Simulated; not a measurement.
**Ta3Cu: one candidate of a structure search**

The task: take a trial cell of Ta3Cu to zero force and stress.

Computed with an electronic-structure code (DFT PBE, scalar-relativistic, plane waves, PAW, unless a step's input says otherwise).

1 further run of the same task is left out (it didn't finish).

## (1) Starting point

The structure is trigonal, space group R-3m (No. 166). The conventional cell has a = 5.325 Å, b = 5.325 Å, c = 9.298 Å, α = 90.00°, β = 90.00°, γ = 120.00°. Around Ta (site symmetry 2/m) lie 2 Cu at 2.18 Å. Cu (site symmetry -3m) has 6 Ta at 2.18 Å as nearest neighbours.

As a file:

```
CELL_PARAMETERS angstrom
2.66253 1.53721 3.09941
-2.66253 1.53721 3.09941
0.00000 -3.07442 3.09941
ATOMIC_POSITIONS crystal
Ta 0.50000 0.50000 0.00000
Ta 0.00000 0.50000 0.50000
Ta 0.50000 0.00000 0.50000
Cu 0.50000 0.50000 0.50000
```

The cell is invented: random cell by space group and Wyckoff sites (R-3m, No. 166). The dimensions are guesses.

## (2) Probe: one point on a coarse mesh

File input.yaml:

```yaml
crystal:
  lattice:
    - [2.66252717, 1.53721078, 3.0994056]
    - [-2.66252717, 1.53721078, 3.0994056]
    - [0.0, -3.07442156, 3.0994056]
  atoms:
    - { symbol: Ta, position: [0.5, 0.5, 0.0] }
    - { symbol: Ta, position: [0.0, 0.5, 0.5] }
    - { symbol: Ta, position: [0.5, 0.0, 0.5] }
    - { symbol: Cu, position: [0.5, 0.5, 0.5] }
basis:
  ecutwfc: 420
kpoints:
  mp_grid: { grid: [6, 6, 6] }
hamiltonian:
  xc: pbe
scf:
  occupations: { method: gaussian, width: 0.1 }
  lower_state_search: "off"
output:
  forces: true
  stress: true
  eigenvalues: true
```

Started as:

```bash
$ dft run input.yaml --threads 1 --pin off --max-ram 2560MiB --backend cpu --events-out ev --progress --plain --runs-dir out
```

Output (excerpt; [...] marks lines left out):

```text
[...]
SCF converged after 9 iterations
Free energy (F): -36410.768995 eV
[...]
E sigma→0 (E₀):  -36410.762135 eV
Entropy (-TS):   -0.013718 eV (-3.430 meV/atom)
Fermi energy:    15.618538 eV
[...]
--- Forces (eV/Å), atoms counted from 1 ---
  atom   1  Ta     0.00000000     0.00000000     0.00000000
  atom   2  Ta     0.00000000    -0.00000000    -0.00000000
  atom   3  Ta    -0.00000000    -0.00000000     0.00000000
  atom   4  Cu     0.00000000     0.00000000     0.00000000
[...]
--- Stress (GPa, compression-positive) ---
       45.399863      -0.000000       0.000000
       -0.000000      45.399863       0.000000
        0.000000       0.000000      63.785687
  P = ⅓ Tr σ = 51.5285 GPa (515.285 kbar)
--- Band table (eV; the first three rows and the last of 32) ---
[...]
```

Wall time 1.4 s (1 thread of AMD EPYC 9R45 (Zen 5), shared host); peak memory 0.44 GiB.

The probe gives pressure 51.5 GPa, largest force 0.00 eV/Å, gap on this mesh none (metal). A guess like this is first relaxed loosely on the coarse mesh.

## (3) Coarse relaxation

input.yaml, as its differences from that of step 2:

```diff
@@ -23 +23,6 @@
   eigenvalues: true
+relax:
+  adjacent_minimum: "off"
+  f_tol: 0.04
+  max_steps: 70
+  cell: { stress_tol: 0.4 }
```

Started as:

```bash
$ dft run input.yaml --threads 1 --pin off --max-ram 2560MiB --backend cpu --events-out ev --progress --plain --runs-dir out
```

Output:

```text
Warning: RAYON_NUM_THREADS=1 ignored (pool sized by the plan → 1); use --threads N
Engine: dft, x86_64-unknown-linux-gnu
Pseudopotentials: kind: paw
Pseudopotential: Ta, paw, valence charge 13, recommended cutoff 420 eV (normal), Ta.paw
Pseudopotential: Cu, paw, valence charge 19, recommended cutoff 420 eV (normal), Cu.paw
Functional definition: PBE
  parameter kappa = 0.804
  parameter beta = 0.06672455060314922
  exchange = pbe_x(kappa = kappa, mu = beta*pi^2/3)
  correlation = pbe_c(beta = beta)
Crystal: 4 atoms, lattice volume = 76.113 Å³
Basis set: ecut = 420 eV, 1517 PW (Γ), exchange–correlation on 60×60×60 points (8 copies of the dense FFT grid, shifted against one another)
Bands: 35, of which v1, the nominal top of the filled ones, is band 29 counted from 1 (28 counted from 0)
Symmetry: 12 space group operations
Space group: R-3m (ITA 166), of the structure as read, at distance tolerance 4.2e-5 Å
k-points: 32 of 216
Non-local potential: Ta, projectors of the file, l = 0: 3, l = 1: 2, l = 2: 2, l = 3: 1
Non-local potential: Cu, projectors of the file, l = 0: 3, l = 1: 2, l = 2: 3, l = 3: 1
PAW form: soft (Blöchl's): semilocal exchange-correlation on the pseudo side does not see the compensation charge
PAW one-centre angular grid: Ta, 590 points (default); XC on 64 Gauss nodes
PAW one-centre angular grid: Cu, 590 points (default); XC on 64 Gauss nodes
Initial density: superposition of atomic densities (neutral atoms: chi_scale 0, normalization atom), corrected by the library's trained network
Initial wavefunctions: pseudopotential atomic-orbital guess
Functional: x = pbe(κ = 0.804, μ = 0.2195149727645171), c = pbe(β = 0.06672455060314922)
SCF iter   1: F=—  HF=-36410.783520 eV  |F-HF|=—  |Δ(HF+E_count)|=         —  Δρ=7.64e-3  dr2=5.45e-2  ethr=1.77e-3  ⟨swp⟩=5.8  Hψ=4162  notcnv=0
preconditioner: auto → Kerker (q_TF=auto, 2.607 Å⁻¹)  [metal: Δε(μ)=0.014 eV  Ē_g=5.751 eV  σ=0.100 eV  W_gap=0.08  n_scr=20 (ndim 8)  ℏωp=21.7 eV  f_vac=0.002  D(μ)=2.96/eV (n_scr^D=20)]
SCF iter   2: F=—  HF=-36410.776024 eV  |F-HF|=—  |Δ(HF+E_count)|=   7.50e-3  Δρ=4.43e-3  dr2=2.65e-2  ethr=9.40e-5  ⟨swp⟩=2.3  Hψ=1743  notcnv=0
SCF iter   3: F=—  HF=-36410.775848 eV  |F-HF|=—  |Δ(HF+E_count)|=   1.75e-4  Δρ=7.60e-3  dr2=2.73e-2  ethr=4.58e-5  ⟨swp⟩=2.0  Hψ=1628  notcnv=0
SCF iter   4: F=—  HF=-36410.769418 eV  |F-HF|=—  |Δ(HF+E_count)|=   6.43e-3  Δρ=1.62e-3  dr2=2.82e-3  ethr=4.58e-5  ⟨swp⟩=2.0  Hψ=1583  notcnv=0
SCF iter   5: F=—  HF=-36410.768966 eV  |F-HF|=—  |Δ(HF+E_count)|=   4.52e-4  Δρ=4.21e-4  dr2=1.94e-4  ethr=4.87e-6  ⟨swp⟩=2.1  Hψ=1563  notcnv=0  defer=1
SCF iter   6: F=—  HF=-36410.768975 eV  |F-HF|=—  |Δ(HF+E_count)|=   8.48e-6  Δρ=4.04e-4  dr2=9.95e-5  ethr=3.35e-7  ⟨swp⟩=2.0  Hψ=1429  notcnv=0  defer=1
SCF iter   7: F=—  HF=-36410.768993 eV  |F-HF|=—  |Δ(HF+E_count)|=   1.79e-5  Δρ=9.88e-5  dr2=4.25e-6  ethr=1.72e-7  ⟨swp⟩=2.0  Hψ=1350  notcnv=0  defer=1
SCF iter   8: F=—  HF=-36410.768994 eV  |F-HF|=—  |Δ(HF+E_count)|=   1.56e-6  Δρ=5.33e-5  dr2=1.52e-6  ethr=7.34e-9  ⟨swp⟩=1.4  Hψ=1132  notcnv=0  defer=1
SCF iter   9: F=-36410.768995 eV  HF=-36410.768995 eV  |F-HF|=2.12e-9  |Δ(HF+E_count)|=   1.52e-7  Δρ=6.58e-6  dr2=3.70e-8  ethr=1.72e-10  ⟨swp⟩=8.1  Hψ=5045  notcnv=0
SCF 1 converged in 9 iterations: F = -36410.768995 eV  dr2 = 3.70e-8
relax step   1: F+E_penalty+E_count = -36410.76899455 eV  Δ(F+E_penalty+E_count) = +0.000e0 eV  max|allowed force component| = 5.722e-28 eV/Å  Δτ_max = 0.0000 Å  P = +51.528 GPa  Ω = 76.113 Å³  (9 SCF iters, dr2 threshold 1.00e-7 eV, accepted)
Crystal: 4 atoms, lattice volume = 85.716 Å³
Basis set: ecut = 420 eV, 1655 PW (Γ), exchange–correlation on 60×60×60 points (8 copies of the dense FFT grid, shifted against one another)
Initial density: handed on by an earlier stage of this run
Initial wavefunctions: those handed on with the density
iter 1 solved again at ethr=1.36e-3 eV; its pass at ethr=3.10e-3 eV (dr2=7.91e-1 eV) is discarded
SCF iter   1: F=—  HF=-36413.145849 eV  |F-HF|=—  |Δ(HF+E_count)|=         —  Δρ=3.07e-2  dr2=7.89e-1  ethr=1.36e-3  ⟨swp⟩=1.0  Hψ=6398  notcnv=0
preconditioner: auto → LDOS  [metal: Δε(μ)=0.024 eV  Ē_g=5.398 eV  σ=0.100 eV  W_gap=0.13  n_scr=20 (ndim 8)  ℏωp=20.5 eV  f_vac=0.022  D(μ)=3.44/eV (n_scr^D=20)  β→1.0]
SCF iter   2: F=—  HF=-36413.090093 eV  |F-HF|=—  |Δ(HF+E_count)|=   5.58e-2  Δρ=3.34e-2  dr2=5.00e-1  ethr=1.36e-3  ⟨swp⟩=3.0  Hψ=1886  notcnv=0
SCF iter   3: F=—  HF=-36413.006467 eV  |F-HF|=—  |Δ(HF+E_count)|=   8.36e-2  Δρ=3.17e-3  dr2=7.90e-3  ethr=8.61e-4  ⟨swp⟩=2.0  Hψ=1934  notcnv=0  defer=29
SCF iter   4: F=—  HF=-36413.007897 eV  |F-HF|=—  |Δ(HF+E_count)|=   1.43e-3  Δρ=3.73e-3  dr2=7.39e-3  ethr=1.36e-5  ⟨swp⟩=2.0  Hψ=1793  notcnv=0  defer=29
SCF iter   5: F=—  HF=-36413.007949 eV  |F-HF|=—  |Δ(HF+E_count)|=   5.22e-5  Δρ=2.93e-3  dr2=4.48e-3  ethr=1.27e-5  ⟨swp⟩=1.0  Hψ=1087  notcnv=0  defer=29
SCF iter   6: F=—  HF=-36413.007326 eV  |F-HF|=—  |Δ(HF+E_count)|=   6.23e-4  Δρ=7.22e-4  dr2=2.91e-4  ethr=7.73e-6  ⟨swp⟩=2.0  Hψ=1255  notcnv=0  defer=29
SCF iter   7: F=—  HF=-36413.007365 eV  |F-HF|=—  |Δ(HF+E_count)|=   3.86e-5  Δρ=1.03e-4  dr2=6.30e-6  ethr=5.01e-7  ⟨swp⟩=2.0  Hψ=1269  notcnv=0  defer=30
SCF iter   8: F=-36413.007364 eV  HF=-36413.007364 eV  |F-HF|=1.36e-8  |Δ(HF+E_count)|=   6.68e-7  Δρ=7.58e-6  dr2=2.50e-8  ethr=6.90e-10  ⟨swp⟩=8.8  Hψ=5510  notcnv=0
SCF 2 converged in 8 iterations: F = -36413.007364 eV  dr2 = 2.50e-8
relax step   2: F+E_penalty+E_count = -36413.00736392 eV  Δ(F+E_penalty+E_count) = -2.238e0 eV  max|allowed force component| = 3.198e-28 eV/Å  Δτ_max = 0.0000 Å  P = +23.621 GPa  Ω = 85.716 Å³  energy of the carried Pulay correction = -3.955e-3 eV  (8 SCF iters, dr2 threshold 4.00e-7 eV, accepted)
Crystal: 4 atoms, lattice volume = 93.050 Å³
Basis set: ecut = 420 eV, 1829 PW (Γ), exchange–correlation on 60×60×60 points (8 copies of the dense FFT grid, shifted against one another)
iter 1 solved again at ethr=8.25e-4 eV; its pass at ethr=3.10e-3 eV (dr2=4.79e-1 eV) is discarded
SCF iter   1: F=—  HF=-36413.939889 eV  |F-HF|=—  |Δ(HF+E_count)|=         —  Δρ=2.41e-2  dr2=4.79e-1  ethr=8.25e-4  ⟨swp⟩=1.0  Hψ=6438  notcnv=0
preconditioner: auto → LDOS  [metal: Δε(μ)=0.074 eV  Ē_g=4.901 eV  σ=0.100 eV  W_gap=0.39  n_scr=20 (ndim 8)  ℏωp=19.6 eV  f_vac=0.024  D(μ)=3.71/eV (n_scr^D=26)  β→1.0]
SCF iter   2: F=—  HF=-36413.913882 eV  |F-HF|=—  |Δ(HF+E_count)|=   2.60e-2  Δρ=2.44e-2  dr2=2.90e-1  ethr=8.25e-4  ⟨swp⟩=2.9  Hψ=2245  notcnv=0
SCF iter   3: F=—  HF=-36413.862842 eV  |F-HF|=—  |Δ(HF+E_count)|=   5.10e-2  Δρ=2.36e-3  dr2=6.19e-3  ethr=4.99e-4  ⟨swp⟩=2.0  Hψ=1931  notcnv=0  defer=13
SCF iter   4: F=—  HF=-36413.862913 eV  |F-HF|=—  |Δ(HF+E_count)|=   7.15e-5  Δρ=1.70e-3  dr2=1.59e-3  ethr=1.07e-5  ⟨swp⟩=2.0  Hψ=1505  notcnv=0  defer=13
SCF iter   5: F=—  HF=-36413.863086 eV  |F-HF|=—  |Δ(HF+E_count)|=   1.72e-4  Δρ=1.49e-3  dr2=1.25e-3  ethr=2.74e-6  ⟨swp⟩=1.0  Hψ=1090  notcnv=0  defer=13
SCF iter   6: F=—  HF=-36413.862934 eV  |F-HF|=—  |Δ(HF+E_count)|=   1.52e-4  Δρ=3.82e-4  dr2=8.70e-5  ethr=2.15e-6  ⟨swp⟩=2.0  Hψ=1256  notcnv=0  defer=13
SCF iter   7: F=—  HF=-36413.862986 eV  |F-HF|=—  |Δ(HF+E_count)|=   5.19e-5  Δρ=7.83e-5  dr2=4.04e-6  ethr=1.50e-7  ⟨swp⟩=2.0  Hψ=1257  notcnv=0  defer=13
SCF iter   8: F=-36413.862985 eV  HF=-36413.862985 eV  |F-HF|=8.21e-9  |Δ(HF+E_count)|=   4.65e-7  Δρ=5.73e-6  dr2=1.74e-8  ethr=6.90e-10  ⟨swp⟩=7.5  Hψ=5205  notcnv=0
SCF 3 converged in 8 iterations: F = -36413.862985 eV  dr2 = 1.74e-8
relax step   3: F+E_penalty+E_count = -36413.86298506 eV  Δ(F+E_penalty+E_count) = -8.556e-1 eV  max|allowed force component| = 1.691e-27 eV/Å  Δτ_max = 0.0000 Å  P = +9.940 GPa  Ω = 93.050 Å³  energy of the carried Pulay correction = -6.697e-3 eV  (8 SCF iters, dr2 threshold 4.00e-7 eV, accepted)
[... from here on, the SCF cycles and remarks between the steps are left out ...]
relax step   4: F+E_penalty+E_count = -36414.19235558 eV  Δ(F+E_penalty+E_count) = -3.294e-1 eV  max|allowed force component| = 2.009e-28 eV/Å  Δτ_max = 0.0000 Å  P = +3.135 GPa  Ω = 98.046 Å³  energy of the carried Pulay correction = -8.465e-3 eV  (8 SCF iters, dr2 threshold 4.00e-7 eV, accepted)
relax step   5: F+E_penalty+E_count = -36414.31616637 eV  Δ(F+E_penalty+E_count) = -1.238e-1 eV  max|allowed force component| = 6.185e-28 eV/Å  Δτ_max = 0.0000 Å  P = +2.536 GPa  Ω = 98.575 Å³  energy of the carried Pulay correction = -8.717e-3 eV  (7 SCF iters, dr2 threshold 4.00e-7 eV, accepted)
relax step   6: F+E_penalty+E_count = -36414.33800925 eV  Δ(F+E_penalty+E_count) = -2.184e-2 eV  max|allowed force component| = 1.346e-28 eV/Å  Δτ_max = 0.0000 Å  P = +0.562 GPa  Ω = 100.306 Å³  energy of the carried Pulay correction = -9.314e-3 eV  (7 SCF iters, dr2 threshold 4.00e-7 eV, accepted)
relax step   7: F+E_penalty+E_count = -36414.33890743 eV  Δ(F+E_penalty+E_count) = -8.982e-4 eV  max|allowed force component| = 6.311e-29 eV/Å  Δτ_max = 0.0000 Å  P = +0.025 GPa  Ω = 100.795 Å³  energy of the carried Pulay correction = -9.470e-3 eV  (6 SCF iters, dr2 threshold 4.00e-7 eV, accepted)
relax step   8: F+E_penalty+E_count = -36414.43268691 eV  Δ(F+E_penalty+E_count) = -9.378e-2 eV  max|allowed force component| = 7.152e-29 eV/Å  Δτ_max = 0.0000 Å  P = +1.321 GPa  Ω = 100.795 Å³  stress off target by 2.84e0 GPa  SCF on the basis re-selected at this cell (its energy is not comparable with the rows above)  (9 SCF iters)
relax step   9: F+E_penalty+E_count = -36414.45165089 eV  Δ(F+E_penalty+E_count) = -1.896e-2 eV  max|allowed force component| = 2.019e-28 eV/Å  Δτ_max = 0.0000 Å  P = +0.422 GPa  Ω = 101.997 Å³  energy of the carried Pulay correction = -3.782e-4 eV  (7 SCF iters, dr2 threshold 4.00e-7 eV, accepted)
relax step  10: F+E_penalty+E_count = -36414.45508549 eV  Δ(F+E_penalty+E_count) = -3.435e-3 eV  max|allowed force component| = 9.825e-28 eV/Å  Δτ_max = 0.0000 Å  P = -0.009 GPa  Ω = 102.679 Å³  energy of the carried Pulay correction = -6.125e-4 eV  (6 SCF iters, dr2 threshold 4.00e-7 eV, accepted)
iter 1 solved again at ethr=1.93e-7 eV; its pass at ethr=3.10e-3 eV (dr2=1.12e-4 eV) is discarded
SCF iter   1: F=—  HF=-36414.454700 eV  |F-HF|=—  |Δ(HF+E_count)|=         —  Δρ=2.78e-4  dr2=2.10e-6  ethr=1.93e-7  ⟨swp⟩=3.8  Hψ=7318  notcnv=0
preconditioner: auto → LDOS  [metal: Δε(μ)=0.029 eV  Ē_g=4.085 eV  σ=0.100 eV  W_gap=0.16  n_scr=20 (ndim 8)  ℏωp=18.7 eV  f_vac=0.030  D(μ)=4.29/eV (n_scr^D=32)  β→1.0]
SCF iter   2: F=—  HF=-36414.455768 eV  |F-HF|=—  |Δ(HF+E_count)|=   1.07e-3  Δρ=8.46e-6  dr2=1.29e-7  ethr=3.62e-9  ⟨swp⟩=2.0  Hψ=1544  notcnv=0
SCF iter   3: F=—  HF=-36414.455768 eV  |F-HF|=—  |Δ(HF+E_count)|=   1.48e-8  Δρ=1.51e-5  dr2=1.42e-7  ethr=2.23e-10  ⟨swp⟩=2.0  Hψ=2058  notcnv=0
SCF iter   4: F=—  HF=-36414.455768 eV  |F-HF|=—  |Δ(HF+E_count)|=   2.09e-8  Δρ=6.04e-6  dr2=2.32e-8  ethr=2.23e-10  ⟨swp⟩=2.0  Hψ=1963  notcnv=0
SCF iter   5: F=—  HF=-36414.455768 eV  |F-HF|=—  |Δ(HF+E_count)|=   2.58e-9  Δρ=2.54e-6  dr2=4.19e-9  ethr=4.01e-11  ⟨swp⟩=2.0  Hψ=1280  notcnv=0
SCF iter   6: F=-36414.455768 eV  HF=-36414.455768 eV  |F-HF|=3.78e-10  |Δ(HF+E_count)|=  8.66e-10  Δρ=6.98e-7  dr2=3.23e-10  ethr=4.41e-12  ⟨swp⟩=4.1  Hψ=3564  notcnv=0
SCF 11 converged in 6 iterations: F = -36414.455768 eV  dr2 = 3.23e-10
relax step  11: F+E_penalty+E_count = -36414.45576825 eV  Δ(F+E_penalty+E_count) = -6.828e-4 eV  max|allowed force component| = 9.920e-28 eV/Å  Δτ_max = 0.0000 Å  P = -0.012 GPa  Ω = 102.679 Å³  stress off target by 7.17e-2 GPa  SCF on the basis re-selected at this cell (its energy is not comparable with the rows above)  (6 SCF iters)
basis re-selected at this cell: Δ(F+E_penalty+E_count) = -6.828e-4 eV, ΔP = -0.003 GPa vs the last step (what re-selecting the basis moved, of the pressure what is left beyond the Pulay correction that the steps carried, after the strain that the cell walked since its last selection, with what the two solves' SCF thresholds leave and, on support functions, any second-order correction that the steps lacked; it is no measure of the basis error at this ecutwfc). This SCF's stress stands 7.17e-2 GPa from its target on what of the cell is left free (relax.cell.stress_tol is 4.00e-1 GPa) and its largest allowed force component is 9.92e-28 eV/Å (relax.f_tol is 4.00e-2 eV/Å): within both
SCF converged after 6 iterations
Free energy (F): -36414.455768 eV
Harris-Foulkes:  -36414.455768 eV  (|F-HF|=3.78e-10)
Internal energy: -36414.434322 eV  (E = F + TS)
E sigma→0 (E₀):  -36414.445045 eV
Entropy (-TS):   -0.021447 eV (-5.362 meV/atom)
Fermi energy:    10.610573 eV
--- Per-component energies (eV) ---
  E_band       = -1138.614023
  E_kinetic    = 1388.967826
  E_local      = -9492.962695  (includes V_loc(G=0)·N_el)
  E_nonlocal   = 425.721155
  E_hartree    = 4015.555580
  E_xc         = -738.991819
  E_vxc        = -719.794260  (∫ρ·V_xc dr)
  E_paw        = -26842.451201  (= ΣΔE_a)
  E_vpaw       = -771.656564  (= ΣTr[D̂ρ^β])
  E_aug_tail   = 0.000774  (compensation charges beyond the density's cutoff)
  E_ewald      = -5170.273942
  E_smearing   = -0.021447  (= −TS)
  E_closure    = 0.000000  (closes the sum)
  Σ components = -36414.455768   (vs F -36414.455768, Δ=0.00e0)
--- Forces (eV/Å), atoms counted from 1 ---
  atom   1  Ta     0.00000000     0.00000000     0.00000000
  atom   2  Ta     0.00000000     0.00000000    -0.00000000
  atom   3  Ta     0.00000000     0.00000000     0.00000000
  atom   4  Cu     0.00000000     0.00000000    -0.00000000
  max |Σ_I F_I| component: 1.40e-27 eV/Å
--- Stress (GPa, compression-positive) ---
       -0.054511      -0.000000       0.000000
       -0.000000      -0.054511       0.000000
        0.000000       0.000000       0.071692
  P = ⅓ Tr σ = -0.0124 GPa (-0.124 kbar)
--- Band table (eV; the first three rows and the last of 32) ---
  k-point 0: bands = ["-103.0662", "-60.5525", "-60.3438", "-60.3438", "-57.3616", "-57.2472", "-57.2472", "-24.5302", "-24.1251", "-24.1251", "-24.0427", "-23.8749", "-23.8749", "-23.4594", "-23.1343", "-23.1343", "3.1910", "5.8568", "5.8820", "5.8820", "6.6236", "6.6236", "7.0513", "8.5948", "8.6160", "8.6160", "9.8624", "10.4436", "10.4436", "12.9032", "12.9032", "13.1957", "13.4681", "13.4681", "14.1126"]
  k-point 1: bands = ["-103.0662", "-60.5526", "-60.3439", "-60.3438", "-57.3548", "-57.2537", "-57.2471", "-24.4643", "-24.1128", "-24.0791", "-24.0335", "-23.8861", "-23.8750", "-23.4939", "-23.2278", "-23.1514", "3.4561", "5.9357", "5.9485", "5.9870", "6.6444", "6.6690", "7.2437", "8.6111", "8.7244", "8.9004", "9.9109", "10.3756", "10.3935", "11.7127", "12.5209", "12.5839", "13.2974", "13.5357", "13.7138"]
  k-point 2: bands = ["-103.0662", "-60.5529", "-60.3441", "-60.3438", "-57.3374", "-57.2707", "-57.2471", "-24.3246", "-24.0378", "-24.0088", "-23.9537", "-23.9145", "-23.8753", "-23.6022", "-23.4734", "-23.1796", "4.0643", "6.0277", "6.1819", "6.2713", "6.7206", "6.7821", "7.7099", "8.3663", "9.1209", "9.7343", "9.9680", "10.2771", "10.3236", "10.4123", "11.4616", "11.9827", "12.0702", "12.4517", "12.8756"]
  k-point 31: bands = ["-103.0661", "-60.5543", "-60.3444", "-60.3444", "-57.3588", "-57.2464", "-57.2464", "-24.5402", "-24.1267", "-24.1267", "-24.0700", "-23.8712", "-23.8712", "-23.4579", "-23.1359", "-23.1359", "4.9303", "6.6262", "6.7440", "6.7440", "6.9961", "6.9961", "7.7041", "7.8670", "7.8670", "8.0761", "8.2330", "9.5102", "9.5102", "11.3262", "11.6688", "11.6688", "12.5328", "13.6828", "13.9003"]
--- Relaxed structure (9 steps of the walk, 9 accepted, 2 SCFs on fresh bases) ---
  F+E_penalty+E_count = -36414.45576825 eV   max|allowed force component| = 9.920e-28 eV/Å   (the final SCF, on the basis selected at the relaxed cell)
  cell:  # Å, volume = 102.6795 Å³
    - [2.7631753063013824, 1.5953200069112299, 3.882184003419614]
    - [-2.7631753063013824, 1.5953200069112299, 3.882184003419614]
    - [-9.042673472096763e-34, -3.1906400138224598, 3.882184003419614]
  atoms:
    - { symbol: Ta, position: [0.5, 0.5, 0.0] }
    - { symbol: Ta, position: [0.0, 0.5, 0.5] }
    - { symbol: Ta, position: [0.5, 0.0, 0.5] }
    - { symbol: Cu, position: [0.49999999999999994, 0.49999999999999994, 0.49999999999999994] }
```

It took 18 s on 1 thread of AMD EPYC 9R45 (Zen 5), shared host; peak memory 0.5 GiB.

The steps of the relaxation:

```
step  E - E(step 1) (eV/cell)  largest force component (eV/Å)  pressure (GPa)  volume (Å³)
   1                   0.0000                          0.0000           51.53        76.11
   2                  -2.2384                          0.0000           23.62        85.72
   3                  -3.0940                          0.0000            9.94        93.05
   4                  -3.4234                          0.0000            3.14        98.05
   5                  -3.5472                          0.0000            2.54        98.58
   6                  -3.5690                          0.0000            0.56       100.31
   7                  -3.5699                          0.0000            0.02       100.79
   8                  -3.6637                          0.0000            1.32       100.79
   9                  -3.6827                          0.0000            0.42       102.00
  10                  -3.6861                          0.0000           -0.01       102.68
  11                  -3.6868                          0.0000           -0.01       102.68
```

Step 1 is the start. Steps 8, 11 each repeat the geometry before them on a plane-wave basis chosen anew, so the energy can jump there without any move.

Lengths and angles in the start's conventional setting:

|  | before | after | change |
| --- | --- | --- | --- |
| a (Å) | 5.325 | 5.526 | +3.8 % |
| b (Å) | 5.325 | 5.526 | +3.8 % |
| c (Å) | 9.298 | 11.647 | +25.3 % |
| volume (Å³/atom) | 19.03 | 25.67 | +34.9 % |
| shortest distance (Å) | 2.183 | 2.513 | +15.1 % |
| space group (0.01 Å) | R-3m | R-3m | same |

Forces and stress were held to the start's 12 operations: a distortion of lower symmetry was not tested.

[end of part 1 of 2]
